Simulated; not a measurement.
# NiF2 (CdI2 type): how the settings move a single-point run, part 2 of 3

Question: which choices in the input matter for NiF2 (CdI2 type)?

Reference level DFT PBE+U, scalar-relativistic, plane waves, PAW. The steps go on from the part before.

### Step 4. Changing settings: xc r2scan, lower_state_search left out

Contents of input.yaml:

```yaml
crystal:
  lattice:
    - [3.127285776475, 2.886742520574e-11, 0.0]
    - [-1.563642888263, 2.708308927307, 0.0]
    - [0.0, 0.0, 5.119520107]
  atoms:
    - { symbol: Ni, position: [0.0, 0.0, 0.0], spin: 2.0 }
    - { symbol: F, position: [0.3333333333333, 0.6666666666667, 0.1922119687] }
    - { symbol: F, position: [0.6666666666667, 0.3333333333333, 0.8077880313] }
basis:
  ecutwfc: 420
  ecutrho_ratio: 4
kpoints:
  mp_grid: { grid: [10, 10, 6] }
hamiltonian:
  xc: r2scan
  hubbard: { sites: [{ species: Ni, l: d, u_eff: 6.2 }] }
scf:
  occupations: { method: gaussian, width: 0.05 }
output:
  forces: true
  stress: true
magnetization:
  spin_polarized: true
```

Launch:

```sh
dft run input.yaml --threads 2 --pin off --max-ram 2662MiB --backend cpu --events-out ev --progress --plain --runs-dir out
```

The log of the run:

```text
Warning: basis.ecutwfc = 420 eV is below the records' recommended 500 eV, and the density's cutoff is lower with it unless basis.ecutrho_ratio is high enough to keep the records' density cutoff: compare with a run at a higher cutoff
Warning: basis.ecutrho_ratio = 4 (ecutrho = 1680 eV) is below the records' recommended 2000 eV
Warning: RAYON_NUM_THREADS=2 ignored (pool sized by the plan → 2); use --threads N
Ni: projections on atomic orbitals take those of the free atom [Ne] 3s2 3p6 3d8 4s2, of charge +0.00 (hamiltonian.pseudopotentials.projection_atoms); the dataset's partial waves leave at most 1.6e-6 of an orbital's norm unspanned inside its sphere
F: projections on atomic orbitals take those of the free atom [He] 2s2 2p5, of charge +0.00 (hamiltonian.pseudopotentials.projection_atoms); the dataset's partial waves leave at most 1.6e-8 of an orbital's norm unspanned inside its sphere
Engine: dft, aarch64-unknown-linux-gnu
Pseudopotentials: kind: paw
Pseudopotential: Ni, paw, valence charge 18, recommended cutoff 500 eV (meta_gga), Ni.paw
Pseudopotential: F, paw, valence charge 7, recommended cutoff 500 eV (meta_gga), F.paw
Functional definition: r2SCAN
  parameter k0 = 0.174
  parameter k1 = 0.065
  parameter a1 = 4.9479
  exchange = r2scan_x(k0 = k0, k1 = k1, a1 = a1)
  correlation = r2scan_c
Crystal: 3 atoms, lattice volume = 43.361 Å³
Basis set: ecut = 420 eV, 845 PW (Γ), exchange–correlation on 96×96×144 points (64 copies of the dense FFT grid, shifted against one another)
Bands: 21, of which v1, the nominal top of the filled ones, is band 16 counted from 1 (15 counted from 0)
Symmetry: 12 space group operations
Space group: P-3m1 (ITA 164), of the structure as read, at distance tolerance 3.5e-5 Å
Magnetic group: BNS 164.85 (UNI 1315), of the structure as read, at distance tolerance 3.5e-5 Å
k-points: 72 of 600
Non-local potential: Ni, projectors of the file, l = 0: 3, l = 1: 2, l = 2: 3, l = 3: 1
Non-local potential: F, projectors of the file, l = 0: 2, l = 1: 2, l = 2: 1
PAW form: soft (Blöchl's): semilocal exchange-correlation on the pseudo side does not see the compensation charge
PAW frozen core: Ni, regenerated for the run's functional (the file was generated under x = pbe(κ = 0.804, μ = 0.2195149727645171), c = pbe(β = 0.06672455060314922))
PAW frozen core: F, regenerated for the run's functional (the file was generated under x = pbe(κ = 0.804, μ = 0.2195149727645171), c = pbe(β = 0.06672455060314922))
PAW one-centre angular grid: Ni, 590 points (default); XC on 160 Gauss nodes
PAW one-centre angular grid: F, 302 points (default); XC on 160 Gauss nodes
Initial density: superposition of atomic densities (chi_scale 0.1, normalization cell, long waves kept (reshape's long-wave potential 0.44 eV rms))
Starting moments: Σ|m| = 2 μB on 1 of 3 sites
Initial wavefunctions: pseudopotential atomic-orbital guess
Functional: x = r2scan, c = r2scan; τ floored in thin density (d = 2e-4 eV/Å³)
SCF iter   1: F=—  HF=-7477.961370 eV  |F-HF|=—  |Δ(HF+E_count)|=         —  Δρ=3.96e-1 (↑1.40e-1 ↓3.96e-1)  dr2=9.77e1  dr2_τ=2.72e-1  dr2_m=7.41e0  M=0.782 μB ∫|m|=0.796 μB  β_m=0.30  ethr=3.10e-3  ⟨swp⟩=5.4  Hψ=13401  notcnv=0
preconditioner: auto → none  [metal: Δε(μ)=0.003 eV  Ē_g=18.213 eV  σ=0.050 eV  W_gap=0.03  n_scr=10 (ndim 8)  ℏωp=27.6 eV  f_vac=0.280  D(μ)=11.39/eV (n_scr^D=244)  sad-step TF]
SCF iter   2: F=—  HF=-7460.802976 eV  |F-HF|=—  |Δ(HF+E_count)|=    1.72e1  Δρ=6.68e-2 (↑4.68e-2 ↓6.68e-2)  dr2=3.85e0  dr2_τ=1.78e-1  dr2_m=5.05e-1  M=2.000 μB ∫|m|=2.007 μB  β_m=1.00  ethr=3.10e-3  ⟨swp⟩=3.9  Hψ=9371  notcnv=0  κ⁻¹=1.0e0(r=1)
SCF iter   3: F=—  HF=-7461.338154 eV  |F-HF|=—  |Δ(HF+E_count)|=   5.35e-1  Δρ=6.19e-2 (↑3.12e-2 ↓6.19e-2)  dr2=6.68e-1  dr2_τ=1.87e-2  dr2_m=4.05e-1  M=2.000 μB ∫|m|=2.069 μB  β_m=1.00  ethr=3.10e-3  ⟨swp⟩=2.8  Hψ=6989  notcnv=0  defer=106  κ⁻¹=5.8e-3(r=2)
SCF iter   4: F=—  HF=-7462.490896 eV  |F-HF|=—  |Δ(HF+E_count)|=    1.15e0  Δρ=1.84e-2 (↑1.31e-2 ↓1.84e-2)  dr2=4.54e-2  dr2_τ=3.03e-3  dr2_m=3.39e-2  M=2.000 μB ∫|m|=2.065 μB  β_m=1.00  ethr=2.09e-3  ⟨swp⟩=2.9  Hψ=7039  notcnv=0  defer=114  κ⁻¹=5.8e-4(r=3)
SCF iter   5: F=—  HF=-7463.458690 eV  |F-HF|=—  |Δ(HF+E_count)|=   9.68e-1  Δρ=1.58e-2 (↑8.69e-3 ↓1.58e-2)  dr2=8.81e-2  dr2_τ=9.72e-4  dr2_m=1.28e-2  M=2.000 μB ∫|m|=2.058 μB  β_m=1.20  ethr=1.42e-4  ⟨swp⟩=2.6  Hψ=6337  notcnv=0  defer=114
Mixer restart at iter 5: flushing history
spin-set hold released at iteration 5 (site moments contracting): the magnetisation degrees of freedom join the quasi-Newton model from the next iteration; the mixer history was flushed
SCF iter   6: F=—  HF=-7464.018011 eV  |F-HF|=—  |Δ(HF+E_count)|=   5.59e-1  Δρ=8.42e-3 (↑7.40e-3 ↓8.42e-3)  dr2=3.53e-2  dr2_τ=4.40e-4  dr2_m=8.24e-4  M=2.000 μB ∫|m|=2.048 μB  β_m=1.20  ethr=1.42e-4  ⟨swp⟩=2.3  Hψ=5620  notcnv=0  defer=114  κ⁻¹=1.0e0(r=1)
SCF iter   7: F=—  HF=-7464.796713 eV  |F-HF|=—  |Δ(HF+E_count)|=   7.79e-1  Δρ=2.72e-3 (↑2.62e-3 ↓2.72e-3)  dr2=3.25e-3  dr2_τ=1.62e-4  dr2_m=5.78e-4  M=2.000 μB ∫|m|=2.033 μB  β_m=1.20  ethr=1.10e-4  ⟨swp⟩=3.0  Hψ=7426  notcnv=0  defer=113  κ⁻¹=3.0e-2(r=2)
SCF iter   8: F=—  HF=-7464.822885 eV  |F-HF|=—  |Δ(HF+E_count)|=   2.62e-2  Δρ=1.52e-3 (↑1.32e-3 ↓1.52e-3)  dr2=1.35e-3  dr2_τ=1.80e-5  dr2_m=5.53e-5  M=2.000 μB ∫|m|=2.031 μB  β_m=1.20  ethr=1.02e-5  ⟨swp⟩=2.1  Hψ=5788  notcnv=0  defer=113  κ⁻¹=9.0e-3(r=3)
SCF iter   9: F=—  HF=-7464.826181 eV  |F-HF|=—  |Δ(HF+E_count)|=   3.30e-3  Δρ=1.22e-3 (↑8.60e-4 ↓1.22e-3)  dr2=5.92e-4  dr2_τ=4.79e-6  dr2_m=2.31e-5  M=2.000 μB ∫|m|=2.030 μB  β_m=1.20  ethr=4.22e-6  ⟨swp⟩=3.0  Hψ=5154  notcnv=0  defer=113  κ⁻¹=8.2e-4(r=4)
SCF iter  10: F=—  HF=-7464.829187 eV  |F-HF|=—  |Δ(HF+E_count)|=   3.01e-3  Δρ=7.22e-4 (↑4.92e-4 ↓7.22e-4)  dr2=1.36e-4  dr2_τ=1.81e-6  dr2_m=5.92e-6  M=2.000 μB ∫|m|=2.027 μB  β_m=1.20  ethr=1.85e-6  ⟨swp⟩=2.0  Hψ=5187  notcnv=0  defer=113  κ⁻¹=1.0e-4(r=5)
SCF iter  11: F=—  HF=-7464.829830 eV  |F-HF|=—  |Δ(HF+E_count)|=   6.43e-4  Δρ=5.66e-4 (↑3.73e-4 ↓5.66e-4)  dr2=8.15e-5  dr2_τ=1.29e-6  dr2_m=5.40e-6  M=2.000 μB ∫|m|=2.027 μB  β_m=1.20  ethr=4.24e-7  ⟨swp⟩=2.4  Hψ=4587  notcnv=0  defer=113  κ⁻¹=6.6e-5(r=6)
SCF iter  12: F=—  HF=-7464.830490 eV  |F-HF|=—  |Δ(HF+E_count)|=   6.61e-4  Δρ=1.97e-4 (↑1.43e-4 ↓1.97e-4)  dr2=1.27e-5  dr2_τ=3.99e-7  dr2_m=3.66e-6  M=2.000 μB ∫|m|=2.026 μB  β_m=1.20  ethr=2.55e-7  ⟨swp⟩=2.0  Hψ=5229  notcnv=0  defer=113  κ⁻¹=8.8e-6(r=7)
SCF iter  13: F=—  HF=-7464.830550 eV  |F-HF|=—  |Δ(HF+E_count)|=   6.00e-5  Δρ=1.13e-4 (↑7.85e-5 ↓1.13e-4)  dr2=4.84e-6  dr2_τ=1.07e-7  dr2_m=4.99e-7  M=2.000 μB ∫|m|=2.027 μB  β_m=1.20  ethr=3.96e-8  ⟨swp⟩=2.0  Hψ=5145  notcnv=0  defer=113  κ⁻¹=6.9e-6(r=8)
SCF iter  14: F=—  HF=-7464.830577 eV  |F-HF|=—  |Δ(HF+E_count)|=   2.70e-5  Δρ=4.21e-5 (↑3.43e-5 ↓4.21e-5)  dr2=3.78e-7  dr2_τ=2.40e-8  dr2_m=1.69e-7  M=2.000 μB ∫|m|=2.027 μB  β_m=1.20  ethr=1.51e-8  ⟨swp⟩=2.0  Hψ=5019  notcnv=0  defer=113  κ⁻¹=3.9e-6(r=8)
SCF iter  15: F=—  HF=-7464.830588 eV  |F-HF|=—  |Δ(HF+E_count)|=   1.01e-5  Δρ=1.38e-5 (↑1.29e-5 ↓1.38e-5)  dr2=6.76e-8  dr2_τ=2.75e-9  dr2_m=1.50e-8  M=2.000 μB ∫|m|=2.027 μB  β_m=1.20  ethr=3.13e-10  ⟨swp⟩=4.8  Hψ=10722  notcnv=0  κ⁻¹=1.9e-5(r=8)
SCF iter  16: F=—  HF=-7464.830590 eV  |F-HF|=—  |Δ(HF+E_count)|=   2.37e-6  Δρ=4.53e-6 (↑4.53e-6 ↓3.97e-6)  dr2=1.12e-8  dr2_τ=2.19e-10  dr2_m=1.21e-9  M=2.000 μB ∫|m|=2.027 μB  β_m=1.20  ethr=2.11e-10  ⟨swp⟩=4.2  Hψ=10328  notcnv=0  κ⁻¹=7.7e-6(r=8)
SCF iter  17: F=-7464.830590 eV  HF=-7464.830590 eV  |F-HF|=1.25e-7  |Δ(HF+E_count)|=   2.97e-7  Δρ=2.45e-6 (↑2.45e-6 ↓2.00e-6)  dr2=2.74e-9  dr2_τ=7.21e-11  dr2_m=3.33e-10  M=2.000 μB ∫|m|=2.027 μB  ethr=3.51e-11  ⟨swp⟩=3.8  Hψ=8571  notcnv=0
SCF 1 converged in 17 iterations: F = -7464.830590 eV  dr2 = 2.74e-9
Symmetry: 4 space group operations
k-points: 172 of 600
Initial density: read from a saved state, or passed on in memory by an earlier SCF of this step, an earlier step, the calling program or the single point that the run made first
Starting moments: Σ|m| = 2 μB on 1 of 3 sites; this step starts from the density that it was given
Initial wavefunctions: those read from a saved state, or passed on in memory by an earlier step or the calling program
iter 1 solved again at ethr=8.56e-12 eV; its pass at ethr=3.13e-6 eV (dr2=2.74e-9 eV) is discarded
SCF iter   1: F=-7464.830590 eV  HF=-7464.830590 eV  |F-HF|=1.25e-7  |Δ(HF+E_count)|=         —  Δρ=2.45e-6 (↑2.45e-6 ↓2.00e-6)  dr2=2.74e-9  dr2_τ=7.22e-11  dr2_m=3.36e-10  M=2.000 μB ∫|m|=2.027 μB  ethr=8.56e-12  ⟨swp⟩=1.0  Hψ=40153  notcnv=0
preconditioner: auto → none  [insulator: Δε(μ)=5.978 eV  Ē_g=17.644 eV  σ=0.050 eV  W_gap=1.00  n_scr=10 (ndim 8)  ℏωp=27.6 eV  f_vac=0.325  D(μ)=0.00/eV (n_scr^D=0)  ε∞_Penn≈3.5]
SCF iter   2: F=-7464.826854 eV  HF=-7464.826600 eV  |F-HF|=2.53e-4  |Δ(HF+E_count)|=   3.99e-3  Δρ=5.52e-4 (↑1.97e-4 ↓5.52e-4)  dr2=8.48e-5  dr2_τ=1.43e-6  dr2_m=1.58e-5  M=2.000 μB ∫|m|=2.027 μB  ethr=3.13e-6  ⟨swp⟩=1.0  Hψ=34427  notcnv=0
SCF iter   3: F=-7464.830571 eV  HF=-7464.830572 eV  |F-HF|=7.63e-7  |Δ(HF+E_count)|=   3.97e-3  Δρ=5.69e-5 (↑4.95e-5 ↓5.69e-5)  dr2=2.11e-6  dr2_τ=2.02e-8  dr2_m=1.83e-7  M=2.000 μB ∫|m|=2.027 μB  ethr=1.28e-6  ⟨swp⟩=1.0  Hψ=16226  notcnv=0
SCF iter   4: F=-7464.830590 eV  HF=-7464.830590 eV  |F-HF|=2.68e-8  |Δ(HF+E_count)|=   1.82e-5  Δρ=5.64e-6 (↑4.28e-6 ↓5.64e-6)  dr2=2.04e-8  dr2_τ=8.88e-11  dr2_m=4.97e-10  M=2.000 μB ∫|m|=2.027 μB  ethr=3.13e-10  ⟨swp⟩=2.0  Hψ=19157  notcnv=0
SCF 2 converged in 4 iterations: F = -7464.830590 eV  dr2 = 2.04e-8
an SCF along what the orbitals of the run's state read of its open shells (or to have them read: on a GPU, or by another smearing), with 8 of the crystal's symmetry operations given up (172 k-points in place of 72), reached no lower state that the run goes on to. This is no proof of a minimum
this state was not tested for a lower state beside it, because the mixer in use, unlike msr1, does not test its closes by its own steps (another_mixer; see scf.mixing.algorithm and scf.lower_state_search)
SCF converged after 17 iterations
Magnetization: 2.0000 μB (17.0000 up, 15.0000 down)
Absolute magnetization: 2.0245 μB (∫|ρ↑−ρ↓|, with the PAW one-centre terms)
Spin contamination: 0.0013 ħ² per cell (⟨S²⟩ above its minimum at these occupations)
Per-site moments (μB) at R_I (Å): [(1.8031701239764244, 0.8482160709052078), (0.06195437544580938, 0.8482160709052078), (0.061954375445809604, 0.8482160709052078)]
Free energy (F): -7464.830590 eV
Harris-Foulkes:  -7464.830590 eV  (|F-HF|=1.25e-7)
Internal energy: -7464.830590 eV  (E = F + TS)
E sigma→0 (E₀):  -7464.830590 eV
Fermi energy:    3.950340 eV
--- Per-component energies (eV) ---
  E_band       = -698.039382
  E_kinetic    = 686.114339
  E_local      = -7165.337192  (includes V_loc(G=0)·N_el)
  E_nonlocal   = 792.243946
  E_hartree    = 3014.863507
  E_xc         = -233.078153
  E_vxc        = -342.345356  (∫ρ·V_xc dr)
  E_hubbard    = 0.436333  (on-site DFT+U / exact-exchange correction)
  E_vhub       = -24.346724  (the Hubbard potential's part of the band-sum identity)
  E_paw        = -2051.840987  (= ΣΔE_a)
  E_vpaw       = -698.960551  (= ΣTr[D̂ρ^β])
  E_aug_tail   = 0.005009  (compensation charges beyond the density's cutoff)
  E_vtau       = 24.858011  (kinetic-family band-sum trace: ∫τ·v_τ [+ j·A + Jᵃ·Aᵃ] dr)
  E_ewald      = -2507.874540
  E_core_change = -0.362852  (= ΣΔE_core)
  E_smearing   = -0.000000  (= −TS)
  E_closure    = 0.000000  (closes the sum)
  Σ components = -7464.830590   (vs F -7464.830590, Δ=0.00e0)
--- Forces (eV/Å), atoms counted from 1 ---
  atom   1  Ni     0.00000000    -0.00000000     0.00000000
  atom   2  F      0.00000000    -0.00000000    -0.28985023
  atom   3  F     -0.00000000     0.00000000     0.28985023
  max |Σ_I F_I| component: 2.31e-18 eV/Å
--- Stress (GPa, compression-positive) ---
       -4.346959      -0.000000       0.000000
       -0.000000      -4.346959       0.000000
        0.000000      -0.000000      -2.698194
  P = ⅓ Tr σ = -3.7974 GPa (-37.974 kbar)
Occupation matrices written to <dir>
```

Run time: 44 s. Hardware: 2 threads of Arm Neoverse V2, shared host; peak memory 1.1 GiB.

Total energies don't compare across a change of functional; the pressure goes from -0.1 to -3.8 GPa, the gap on the mesh goes from 5.23 to 5.98 eV and the largest force goes from 0.00 to 0.29 eV/Å. The search for lower states changed too. The cutoff is under what these potentials recommend, as the log warns, so basis error is mixed in.

### Step 5. Changed: pseudopotentials.kind nc, pseudopotentials.accuracy standard, lower_state_search left out

Contents of input.yaml:

```yaml
crystal:
  lattice:
    - [3.127285776475, 2.886742520574e-11, 0.0]
    - [-1.563642888263, 2.708308927307, 0.0]
    - [0.0, 0.0, 5.119520107]
  atoms:
    - { symbol: Ni, position: [0.0, 0.0, 0.0], spin: 2.0 }
    - { symbol: F, position: [0.3333333333333, 0.6666666666667, 0.1922119687] }
    - { symbol: F, position: [0.6666666666667, 0.3333333333333, 0.8077880313] }
basis:
  ecutwfc: 420
  ecutrho_ratio: 4
kpoints:
  mp_grid: { grid: [10, 10, 6] }
hamiltonian:
  xc: pbe
  hubbard: { sites: [{ species: Ni, l: d, u_eff: 6.2 }] }
  pseudopotentials: { kind: nc, accuracy: standard }
scf:
  occupations: { method: gaussian, width: 0.05 }
output:
  forces: true
  stress: true
magnetization:
  spin_polarized: true
```

Launch:

```sh
dft run input.yaml --threads 2 --pin off --max-ram 2662MiB --backend cpu --events-out ev --progress --plain --runs-dir out
```

The log of the run (excerpt; [...] marks lines left out):

```text
Warning: basis.ecutwfc = 420 eV is below the records' recommended 1333.357926 eV, and the density's cutoff is lower with it unless basis.ecutrho_ratio is high enough to keep the records' density cutoff: compare with a run at a higher cutoff
Warning: basis.ecutrho_ratio = 4 (ecutrho = 1680 eV) is below the records' recommended 5333.431704 eV
Warning: RAYON_NUM_THREADS=2 ignored (pool sized by the plan → 2); use --threads N
[...]
Pseudopotentials: kind: nc
[...]
Per-site moments (μB) at R_I (Å): [(1.6274861923803998, 0.8482160709052078), (0.12173638716054416, 0.8482160709052078), (0.12173638716054413, 0.8482160709052078)]
Free energy (F): -5715.199267 eV
[...]
E sigma→0 (E₀):  -5715.199267 eV
Fermi energy:    4.906116 eV
[...]
--- Forces (eV/Å), atoms counted from 1 ---
  atom   1  Ni     0.00000000    -0.00000000     0.00000000
  atom   2  F     -0.00000000     0.00000000     0.20481948
  atom   3  F      0.00000000    -0.00000000    -0.20481948
[...]
--- Stress (GPa, compression-positive) ---
       -4.806467       0.000000       0.000000
        0.000000      -4.806467      -0.000000
        0.000000      -0.000000       0.326795
  P = ⅓ Tr σ = -3.0954 GPa (-30.954 kbar)
Occupation matrices written to <dir>
```

Wall time 4.9 s (2 threads of Arm Neoverse V2, shared host); peak memory 0.37 GiB.

Total energies don't compare across a change of potentials; the pressure goes from -0.1 to -3.1 GPa, the gap on the mesh goes from 5.23 to 2.11 eV and the largest force goes from 0.00 to 0.20 eV/Å. The search for lower states changed too. The cutoff is far under what these potentials recommend, so these values carry a basis error that can be large.

### Step 6. Changed: xc_grid 1, lower_state_search left out

Contents of input.yaml:

```yaml
crystal:
  lattice:
    - [3.127285776475, 2.886742520574e-11, 0.0]
    - [-1.563642888263, 2.708308927307, 0.0]
    - [0.0, 0.0, 5.119520107]
  atoms:
    - { symbol: Ni, position: [0.0, 0.0, 0.0], spin: 2.0 }
    - { symbol: F, position: [0.3333333333333, 0.6666666666667, 0.1922119687] }
    - { symbol: F, position: [0.6666666666667, 0.3333333333333, 0.8077880313] }
basis:
  ecutwfc: 420
  ecutrho_ratio: 4
  xc_grid: 1
kpoints:
  mp_grid: { grid: [10, 10, 6] }
hamiltonian:
  xc: pbe
  hubbard: { sites: [{ species: Ni, l: d, u_eff: 6.2 }] }
scf:
  occupations: { method: gaussian, width: 0.05 }
output:
  forces: true
  stress: true
magnetization:
  spin_polarized: true
```

Launch:

```sh
dft run input.yaml --threads 2 --pin off --max-ram 2662MiB --backend cpu --events-out ev --progress --plain --runs-dir out
```

The log of the run (excerpt; [...] marks lines left out):

```text
Warning: RAYON_NUM_THREADS=2 ignored (pool sized by the plan → 2); use --threads N
Ni: projections on atomic orbitals take those of the free atom [Ne] 3s2 3p6 3d8 4s2, of charge +0.00 (hamiltonian.pseudopotentials.projection_atoms); the dataset's partial waves leave at most 1.6e-6 of an orbital's norm unspanned inside its sphere
[...]
E sigma→0 (E₀):  -7455.096375 eV
Fermi energy:    4.189419 eV
[...]
--- Forces (eV/Å), atoms counted from 1 ---
  atom   1  Ni     0.00000000     0.00000000     0.00000000
  atom   2  F      0.00000000    -0.00000000    -0.00474000
  atom   3  F     -0.00000000     0.00000000     0.00474000
[...]
--- Stress (GPa, compression-positive) ---
       -0.079656       0.000000       0.000000
       -0.000000      -0.079656      -0.000000
        0.000000      -0.000000       0.011153
  P = ⅓ Tr σ = -0.0494 GPa (-0.494 kbar)
Occupation matrices written to <dir>
```

Run time: 12 s. Hardware: 2 threads of Arm Neoverse V2, shared host; peak memory 0.74 GiB.

Changing the numerical grids and search for lower states leaves the energy as it was (0.0 meV/atom).

(Part 2 of 3 ends here.)
